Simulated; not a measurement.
# CH4OSSi: molecular dynamics, part 2 of 2

Purpose: to follow the molecule's vibrations and see whether its bonds hold. The start is relaxed first. Runs: 202 steps of 0.25 fs under a Langevin thermostat at 300 K; 266 steps of 1 fs at constant energy, with velocities drawn for 300 K; 266 steps of 1 fs under a Langevin thermostat at 300 K. SMILES of the start: [SiH3]OC=S.

RKS PBE/6-31G. Earlier steps stand in the parts before.

### Step 10. The output, continued: dynamics from the start

The log, continued, cut to the lines that bear on the results:

```text
md step   184: t =   184.00 fs  T =    93.2 K  F+E_penalty+E_count = -21846.06794522 eV  E_kin = 0.072292 eV  conserved = -21845.99565280 eV  (29 SCF iters)
[...]
md step   204: t =   204.00 fs  T =   148.8 K  F+E_penalty+E_count = -21846.11086733 eV  E_kin = 0.115426 eV  conserved = -21845.99544092 eV  (28 SCF iters)
[...]
md step   224: t =   224.00 fs  T =   225.0 K  F+E_penalty+E_count = -21846.17040746 eV  E_kin = 0.174503 eV  conserved = -21845.99590431 eV  (28 SCF iters)
[...]
md step   244: t =   244.00 fs  T =   236.4 K  F+E_penalty+E_count = -21846.17965762 eV  E_kin = 0.183352 eV  conserved = -21845.99630566 eV  (29 SCF iters)
[...]
md step   264: t =   264.00 fs  T =   129.9 K  F+E_penalty+E_count = -21846.09595936 eV  E_kin = 0.100773 eV  conserved = -21845.99518614 eV  (28 SCF iters)
[...]
md step   266: t =   266.00 fs  T =   144.5 K  F+E_penalty+E_count = -21846.10766610 eV  E_kin = 0.112054 eV  conserved = -21845.99561198 eV  (25 SCF iters)
Total energy: -21846.10770390 eV, -802.8296502945 hartree
Atom 0 at    -0.852133     0.827190     0.485346 Å, force     0.706745     0.903666     0.739639 eV/Å
Atom 1 at    -0.276980    -0.578466    -0.360524 Å, force    -0.158836    -0.996766    -0.591047 eV/Å
Atom 2 at     0.976483    -0.999032    -0.603788 Å, force     0.616889    -1.073163    -0.467389 eV/Å
Atom 3 at     1.330549    -2.499808    -1.385020 Å, force    -0.204082     1.446130     0.714289 eV/Å
Atom 4 at    -1.525136     0.361096     1.731109 Å, force    -0.167038    -0.056892     0.192612 eV/Å
Atom 5 at     0.413115     1.648066     0.802025 Å, force    -0.352067    -0.102165     0.008729 eV/Å
Atom 6 at    -1.740515     1.558146    -0.430216 Å, force    -0.431207     0.272745    -0.353981 eV/Å
Atom 7 at     1.756169    -0.290182    -0.235546 Å, force    -0.010404    -0.393555    -0.242852 eV/Å
Dipole moment:    -0.257030     0.901870     0.507151 e Å
```

It took 8.2 min on 1 thread of Arm Neoverse V2, shared host; peak memory 0.094 GiB.

### Step 11. The trajectory

One step in 20; energies are changes from step 0:

```
time (fs)  T (K)  potential energy change (meV/atom)  total energy change (meV/atom)
      0.0    300                                 0.0                            0.00
     20.0    199                                10.0                            0.19
     40.0    111                                18.5                            0.19
     60.0    110                                18.6                            0.16
     80.0    122                                17.5                            0.28
    100.0    195                                10.3                            0.11
    120.0    176                                12.2                            0.17
    140.0    141                                15.6                            0.16
    160.0    125                                17.1                            0.12
    180.0     68                                22.8                            0.26
    200.0    133                                16.4                            0.17
    220.0    148                                14.9                            0.19
    240.0    119                                17.8                            0.23
    260.0    156                                14.1                            0.11
    266.0    144                                15.3                            0.18
```

time (fs), T (K) and a bar:
```
      0.0        300 ##############################
     12.0         75 
     23.0        207 ##################
     35.0        148 ##########
     46.0        123 ######
     58.0        131 ########
     69.0        187 ###############
     81.0        122 ######
     93.0        140 #########
    104.0        178 ##############
    116.0        139 #########
    127.0        130 #######
    139.0        155 ###########
    150.0        144 #########
    162.0         84 #
    173.0        233 #####################
    185.0        112 #####
    197.0        141 #########
    208.0        181 ##############
    220.0        148 ##########
    231.0        138 ########
    243.0        212 ##################
    254.0        112 #####
    266.0        144 #########
```

Maxima of the velocity power spectrum (cm⁻¹, relative height; resolution about 250 cm⁻¹): 160 (13), 660 (74), 940 (100), 1250 (10), 2160 (38).

### Step 12. Frames from the trajectory

Positions (Å) and forces (eV/Å):

```xyz
8
time_fs=33.0 T=141 dE=0.1252
Si   -0.871    0.892    0.484    0.709   -1.270    0.387
O    -0.281   -0.689   -0.310    0.573    0.871    0.149
C     1.031   -1.030   -0.601   -1.002   -0.939    0.018
S     1.335   -2.492   -1.411    0.130    0.700    0.256
H    -1.772    0.449    1.607    0.132   -0.038    0.083
H     0.338    1.671    0.958   -0.021    0.009   -0.011
H    -1.691    1.615   -0.476   -0.387    0.490   -0.788
H     1.837   -0.391   -0.206   -0.135    0.179   -0.095
8
time_fs=66.0 T=92 dE=0.1629
Si   -0.843    0.843    0.455   -0.471    0.712    0.997
O    -0.272   -0.628   -0.233    0.624   -1.532   -0.904
C     0.977   -1.021   -0.608    0.000   -0.748    0.307
S     1.329   -2.480   -1.414   -0.241    0.972    0.376
H    -1.871    0.459    1.473    0.086   -0.078    0.283
H     0.296    1.659    1.013    0.080    0.050    0.028
H    -1.579    1.499   -0.614   -0.331    0.669   -0.769
H     1.756   -0.350   -0.205    0.253   -0.047   -0.317
8
time_fs=100.0 T=195 dE=0.0826
Si   -0.839    0.870    0.453   -0.378    0.100   -0.260
O    -0.306   -0.716   -0.221   -0.136    0.193   -0.176
C     0.964   -1.003   -0.604    0.340   -1.378   -0.325
S     1.343   -2.474   -1.418   -0.167    1.320    0.621
H    -1.873    0.557    1.482   -0.032   -0.145    0.231
H     0.398    1.498    1.014    0.199    0.237    0.111
H    -1.522    1.718   -0.614    0.298   -0.174    0.048
H     1.742   -0.281   -0.274   -0.124   -0.152   -0.250
8
time_fs=133.0 T=121 dE=0.1403
Si   -0.810    0.889    0.464   -0.817   -0.312   -0.929
O    -0.382   -0.781   -0.241    1.159    0.925    0.196
C     0.946   -1.005   -0.610   -0.767   -1.167   -0.545
S     1.361   -2.462   -1.412   -0.063    1.170    0.641
H    -1.848    0.568    1.502    0.007    0.035    0.036
H     0.394    1.560    1.052    0.258    0.026    0.026
H    -1.433    1.715   -0.709    0.383   -0.383    0.635
H     1.672   -0.198   -0.370   -0.161   -0.293   -0.060
8
time_fs=166.0 T=92 dE=0.1636
Si   -0.804    0.843    0.453   -0.775    1.562    0.131
O    -0.388   -0.693   -0.236    1.656   -1.686   -0.800
C     0.924   -1.012   -0.614   -0.777   -0.362   -0.564
S     1.362   -2.460   -1.401   -0.332    1.026    0.696
H    -1.784    0.506    1.562    0.049    0.201   -0.241
H     0.451    1.489    1.011   -0.003    0.002   -0.002
H    -1.358    1.715   -0.719    0.123   -0.379    0.728
H     1.633   -0.176   -0.434    0.059   -0.363    0.053
8
time_fs=200.0 T=133 dE=0.1310
Si   -0.844    0.865    0.474    0.695    0.305    0.657
O    -0.344   -0.676   -0.279    1.111   -0.529   -0.300
C     0.962   -1.001   -0.615   -0.497   -0.956   -1.060
S     1.357   -2.490   -1.403   -0.324    1.416    0.906
H    -1.710    0.443    1.648   -0.032    0.207   -0.309
H     0.465    1.519    0.985   -0.437   -0.142   -0.121
H    -1.438    1.754   -0.581   -0.254   -0.032    0.018
H     1.727   -0.206   -0.470   -0.263   -0.270    0.209
8
time_fs=233.0 T=68 dE=0.1822
Si   -0.850    0.873    0.500    0.762   -0.592    0.334
O    -0.304   -0.676   -0.354    0.713    0.700    0.502
C     1.009   -0.994   -0.615   -0.670   -1.008   -0.833
S     1.333   -2.498   -1.392    0.182    1.313    0.715
H    -1.656    0.320    1.643   -0.107    0.169   -0.018
H     0.291    1.793    1.014   -0.273   -0.508   -0.239
H    -1.585    1.551   -0.568   -0.561    0.437   -0.403
H     1.749   -0.200   -0.365   -0.047   -0.511   -0.059
8
time_fs=266.0 T=144 dE=0.1221
Si   -0.852    0.827    0.485    0.707    0.904    0.740
O    -0.277   -0.579   -0.360   -0.159   -0.997   -0.591
C     0.977   -0.999   -0.604    0.617   -1.073   -0.467
S     1.331   -2.500   -1.385   -0.204    1.446    0.714
H    -1.525    0.361    1.731   -0.167   -0.057    0.193
H     0.413    1.648    0.802   -0.352   -0.102    0.009
H    -1.740    1.558   -0.430   -0.431    0.273   -0.354
H     1.756   -0.290   -0.235   -0.010   -0.394   -0.243
```

Reading of run 2. The temperature starts at 300 K and averages 149 K in the second half, where it ranges from 48 to 248 K. About half is expected from a start at a minimum: kinetic energy passes into potential energy until both shares match. The total energy strays from its start by at most 0.30 meV/atom, 2.1 % of the mean kinetic energy, fair for a step of 1 fs. The bonding pattern survives the run.

### Step 13. Run 3

266 steps of 1 fs under a Langevin thermostat at 300 K, from the relaxed start.

input.yaml

```yaml
crystal:
  periodic: [false, false, false]
  atoms:
    - { symbol: Si, position_ang: [-0.829373, 0.854753, 0.485307] }
    - { symbol: O, position_ang: [-0.331323, -0.654334, -0.364153] }
    - { symbol: C, position_ang: [0.951209, -1.048528, -0.594587] }
    - { symbol: S, position_ang: [1.348541, -2.4688, -1.386385] }
    - { symbol: H, position_ang: [-1.590196, 0.431685, 1.713554] }
    - { symbol: H, position_ang: [0.424702, 1.62645, 0.841804] }
    - { symbol: H, position_ang: [-1.701028, 1.617006, -0.475827] }
    - { symbol: H, position_ang: [1.727457, -0.358232, -0.219712] }
basis:
  gaussian: { orbitals: "6-31G" }
hamiltonian:
  xc: pbe
md:
  timestep: 1.0
  n_steps: 266
  ensemble: nvt_langevin
  temperature: 300.0
  initial_velocities: maxwell_boltzmann
  seed: 110663
  friction: 0.02
```

Command:

```sh
$ dft run input.yaml --threads 1 --pin off --max-ram 2048MiB --backend cpu --events-out ev --progress --plain --runs-dir out
```

Standard output, cut to the lines that bear on the results:

```text
Warning: RAYON_NUM_THREADS=1 ignored (pool sized by the plan → 1); use --threads N
[...]
[... 1 set-up line as earlier in the session ...]
[...]
666 factors; integrals over basis functions are off by at most 2.1e-4 eV
[...]
mean field -21846.22972206 eV, -802.8341343794 hartree, gradient 2.7e-5 eV, S^2 0.000000; 0 other end points of the search recorded, 0 dependent functions left out
[...]
reference -21846.22975995 eV, -802.8341357718 hartree; 24, 24 occupied and 28, 28 virtual orbitals, 666 factors
md step     0: t =     0.00 fs  T =   262.5 K  F+E_penalty+E_count = -21846.22972206 eV  E_kin = 0.271446 eV  (24 SCF iters)
[...]
md step    33: t =    33.00 fs  T =   289.7 K  F+E_penalty+E_count = -21846.10356864 eV  E_kin = 0.299577 eV  (29 SCF iters)
[...]
md step    66: t =    66.00 fs  T =   189.7 K  F+E_penalty+E_count = -21845.98587117 eV  E_kin = 0.196197 eV  (24 SCF iters)
[...]
md step    99: t =    99.00 fs  T =   197.6 K  F+E_penalty+E_count = -21845.95319790 eV  E_kin = 0.204293 eV  (28 SCF iters)
[...]
md step   130: t =   130.00 fs  T =   435.2 K  F+E_penalty+E_count = -21846.08183354 eV  E_kin = 0.450011 eV  (27 SCF iters)
md step   131: t =   131.00 fs  T =   344.0 K  F+E_penalty+E_count = -21846.07909413 eV  E_kin = 0.355701 eV  (27 SCF iters)
```

### Step 14. The output, continued: dynamics from the start

Output, continued, cut to the lines that bear on the results:

```text
md step   132: t =   132.00 fs  T =   332.7 K  F+E_penalty+E_count = -21846.05675237 eV  E_kin = 0.344060 eV  (27 SCF iters)
[...]
md step   165: t =   165.00 fs  T =   328.2 K  F+E_penalty+E_count = -21845.96204121 eV  E_kin = 0.339418 eV  (28 SCF iters)
[...]
md step   198: t =   198.00 fs  T =   219.7 K  F+E_penalty+E_count = -21845.94561150 eV  E_kin = 0.227181 eV  (28 SCF iters)
[...]
md step   231: t =   231.00 fs  T =   158.7 K  F+E_penalty+E_count = -21845.99973192 eV  E_kin = 0.164087 eV  (28 SCF iters)
[...]
md step   264: t =   264.00 fs  T =   167.8 K  F+E_penalty+E_count = -21846.12116746 eV  E_kin = 0.173523 eV  (28 SCF iters)
md step   265: t =   265.00 fs  T =   187.9 K  F+E_penalty+E_count = -21846.12970659 eV  E_kin = 0.194351 eV  (28 SCF iters)
[...]
md step   266: t =   266.00 fs  T =   210.9 K  F+E_penalty+E_count = -21846.12586401 eV  E_kin = 0.218060 eV  (25 SCF iters)
Total energy: -21846.12590198 eV, -802.8303190618 hartree
Atom 0 at    -1.109316     0.673229     1.328717 Å, force     0.539003    -0.259220    -0.669820 eV/Å
Atom 1 at    -0.436140    -0.745659     0.380306 Å, force     0.011160    -0.019720     0.475666 eV/Å
Atom 2 at     0.508434    -0.686060    -0.615219 Å, force    -0.939911     1.002273     0.545122 eV/Å
Atom 3 at     1.296555    -1.998698    -1.222491 Å, force     0.402545    -0.701065    -0.297752 eV/Å
Atom 4 at    -0.917379     0.536148     2.804663 Å, force     0.028500    -0.339378     0.163415 eV/Å
Atom 5 at    -0.254641     1.833424     0.886079 Å, force    -0.118441     0.232915    -0.133963 eV/Å
Atom 6 at    -2.552397     0.757337     0.951725 Å, force    -0.184353     0.081877    -0.026296 eV/Å
Atom 7 at     0.636954     0.336411    -1.009588 Å, force     0.261496     0.002317    -0.056373 eV/Å
Dipole moment:    -0.409008     0.840130     0.414179 e Å
```

It took 8.2 min on 1 thread of Arm Neoverse V2, shared host; peak memory 0.091 GiB.

### Step 15. What the atoms did

The trajectory, every 11 steps (energies from step 0):

```
time (fs)  T (K)  potential energy change (meV/atom)
      0.0    262                                 0.0
     11.0    222                                17.4
     22.0    369                                 6.9
     33.0    290                                15.8
     44.0    347                                22.4
     55.0    418                                13.2
     66.0    190                                30.5
     77.0    201                                35.9
     88.0    355                                26.3
     99.0    198                                34.6
    110.0    320                                24.5
    121.0    265                                54.1
    132.0    333                                21.6
    143.0    238                                33.0
    154.0    411                                26.5
    165.0    328                                33.5
    176.0    334                                39.2
    187.0    298                                44.3
    198.0    220                                35.5
    209.0    242                                31.2
    220.0    204                                34.0
    231.0    159                                28.7
    242.0    207                                16.9
    253.0    164                                13.7
    264.0    168                                13.6
    266.0    211                                13.0
```

time (fs), T (K) and a bar:
```
      0.0        262 ###########
     12.0        251 ##########
     23.0        377 #######################
     35.0        316 #################
     46.0        356 #####################
     58.0        426 ############################
     69.0        230 ########
     81.0        163 
     93.0        352 ####################
    104.0        262 ###########
    116.0        277 ############
    127.0        390 ########################
    139.0        304 ###############
    150.0        311 ################
    162.0        413 ###########################
    173.0        443 ##############################
    185.0        358 #####################
    197.0        273 ############
    208.0        262 ###########
    220.0        204 #####
    231.0        159 
    243.0        215 ######
    254.0        166 #
    266.0        211 ######
```

Maxima of the velocity power spectrum (cm⁻¹, relative height; resolution about 250 cm⁻¹): 250 (35), 850 (100), 1320 (29), 2130 (43).

### Step 16. Positions and forces

Positions (Å) and forces (eV/Å):

```xyz
8
time_fs=33.0 T=290 dE=0.1262
Si   -0.781    0.875    0.547    0.158   -0.101   -0.929
O    -0.218   -0.665   -0.320    0.065    0.256    0.183
C     1.038   -0.961   -0.818   -0.596    1.158    0.901
S     1.481   -2.458   -1.376    0.071   -0.315   -0.238
H    -1.048    0.549    1.988   -0.265   -0.223    0.007
H     0.306    1.947    0.588   -0.012   -0.187   -0.227
H    -1.979    1.361   -0.309    0.459   -0.274    0.546
H     1.718   -0.086   -0.737    0.120   -0.313   -0.243
8
time_fs=66.0 T=190 dE=0.2439
Si   -0.762    0.766    0.655    0.222    1.434    0.400
O    -0.271   -0.558   -0.366    1.242   -1.056   -1.127
C     0.989   -0.772   -0.932   -0.822    1.220    1.112
S     1.586   -2.226   -1.359    0.242   -1.711   -0.582
H    -0.316    0.451    2.098   -0.431    0.056   -0.403
H     0.085    1.993    0.188   -0.448   -0.374    0.222
H    -2.260    0.985    0.383    0.535   -0.154    0.271
H     1.685    0.075   -1.014   -0.540    0.586    0.107
8
time_fs=100.0 T=215 dE=0.2786
Si   -0.774    0.810    0.713    0.783   -0.237    0.407
O    -0.238   -0.578   -0.305    0.054    0.290   -0.502
C     0.899   -0.685   -1.079   -0.181    1.631    2.199
S     1.567   -2.145   -1.356    0.683   -1.503   -0.978
H    -0.212    0.586    2.128   -0.184    0.033   -0.408
H    -0.280    2.162    0.229   -0.070   -0.093   -0.153
H    -2.220    0.593    0.650   -0.743    0.163    0.066
H     1.461    0.278   -1.153   -0.342   -0.285   -0.630
8
time_fs=133.0 T=302 dE=0.2052
Si   -0.876    0.841    0.779    1.584    0.434    0.156
O    -0.276   -0.541   -0.216   -0.907    0.371    0.766
C     0.748   -0.603   -1.082    0.859    0.486    0.136
S     1.550   -2.054   -1.308    0.218   -0.087   -0.529
H    -0.507    0.699    2.262   -0.232   -0.302   -0.458
H    -0.138    2.094    0.316   -0.046   -0.119   -0.082
H    -2.279    0.995    0.483   -1.217   -0.065   -0.087
H     1.082    0.384   -1.517   -0.260   -0.717    0.098
8
time_fs=166.0 T=316 dE=0.2503
Si   -0.899    0.831    0.914    1.309    0.489    1.368
O    -0.492   -0.575   -0.079   -0.203   -0.321    0.430
C     0.616   -0.645   -0.832    0.990    0.888   -1.732
S     1.507   -2.021   -1.174   -0.118   -0.179    0.167
H    -0.617    0.500    2.410   -0.133    0.049   -0.779
H    -0.064    2.047    0.514    0.029   -0.282   -0.062
H    -2.271    1.149    0.686   -1.591    0.165   -0.235
H     0.900    0.321   -1.384   -0.282   -0.809    0.843
8
time_fs=200.0 T=230 dE=0.2536
Si   -0.978    0.722    1.091   -0.802    0.052   -0.302
O    -0.586   -0.712    0.104    0.261   -0.250    0.221
C     0.501   -0.641   -0.727   -1.020    0.766   -0.467
S     1.434   -1.947   -1.109    0.513   -0.344   -0.262
H    -0.766    0.229    2.451    0.088   -0.010    0.806
H    -0.139    1.874    0.679    0.501    0.311   -0.070
H    -2.387    1.104    0.780   -0.333   -0.037    0.105
H     0.526    0.381   -1.187    0.791   -0.487   -0.031
8
time_fs=233.0 T=130 dE=0.2396
Si   -1.046    0.680    1.240   -0.149   -0.029    0.113
O    -0.509   -0.728    0.248   -0.353    0.540    0.910
C     0.477   -0.601   -0.646    0.341   -0.954   -1.649
S     1.351   -1.916   -1.193    0.445   -0.481    0.049
H    -0.895    0.312    2.677   -0.185   -0.259    0.219
H    -0.069    1.783    1.022    0.162    0.381   -0.296
H    -2.448    1.009    0.820   -0.096    0.049    0.045
H     0.596    0.297   -1.261   -0.165    0.752    0.610
8
time_fs=266.0 T=211 dE=0.1039
Si   -1.109    0.673    1.329    0.539   -0.259   -0.670
O    -0.436   -0.746    0.380    0.011   -0.020    0.476
C     0.508   -0.686   -0.615   -0.940    1.002    0.545
S     1.297   -1.999   -1.222    0.403   -0.701   -0.298
H    -0.917    0.536    2.805    0.029   -0.339    0.163
H    -0.255    1.833    0.886   -0.118    0.233   -0.134
H    -2.552    0.757    0.952   -0.184    0.082   -0.026
H     0.637    0.336   -1.010    0.262    0.002   -0.056
```

On run 3: Against a set 300 K the second half averages 271 K, going from 302 to 211 K over that half. The bonding pattern survives the run.

### Step 17. Results

This closing draws on all 2 parts.

| quantity | value |
| --- | --- |
| relaxation of the start | 15 moves, 0.533 eV lower |
| run 1: length | 202 steps of 0.25 fs |
| run 1: temperature, first and last step | 262 and 138 K |
| run 1: temperature, second half | mean 156 K, from 121 to 190 K |
| run 1: potential energy, second half | +19 meV/atom from this run's first step |
| run 1: bonds formed or broken | 0 |
| run 2: length | 266 steps of 1 fs |
| run 2: temperature, first and last step | 300 and 144 K |
| run 2: temperature, second half | mean 149 K, from 48 to 248 K |
| run 2: potential energy, second half | +15 meV/atom from this run's first step |
| run 2: largest change of the total energy | 0.30 meV/atom |
| run 2: bonds formed or broken | 0 |
| run 3: length | 266 steps of 1 fs |
| run 3: temperature, first and last step | 262 and 211 K |
| run 3: temperature, second half | mean 271 K, from 96 to 453 K |
| run 3: potential energy, second half | +27 meV/atom from this run's first step |
| run 3: bonds formed or broken | 0 |

In words: Mean temperatures of the second halves: 156 K, 149 K, 271 K. No bond formed or broke in any run. 266 fs on 8 atoms is far too short and small for converged averages. The nuclei move classically, without zero-point motion, which matters most for hydrogen. In so small a basis the energies are only a sketch.
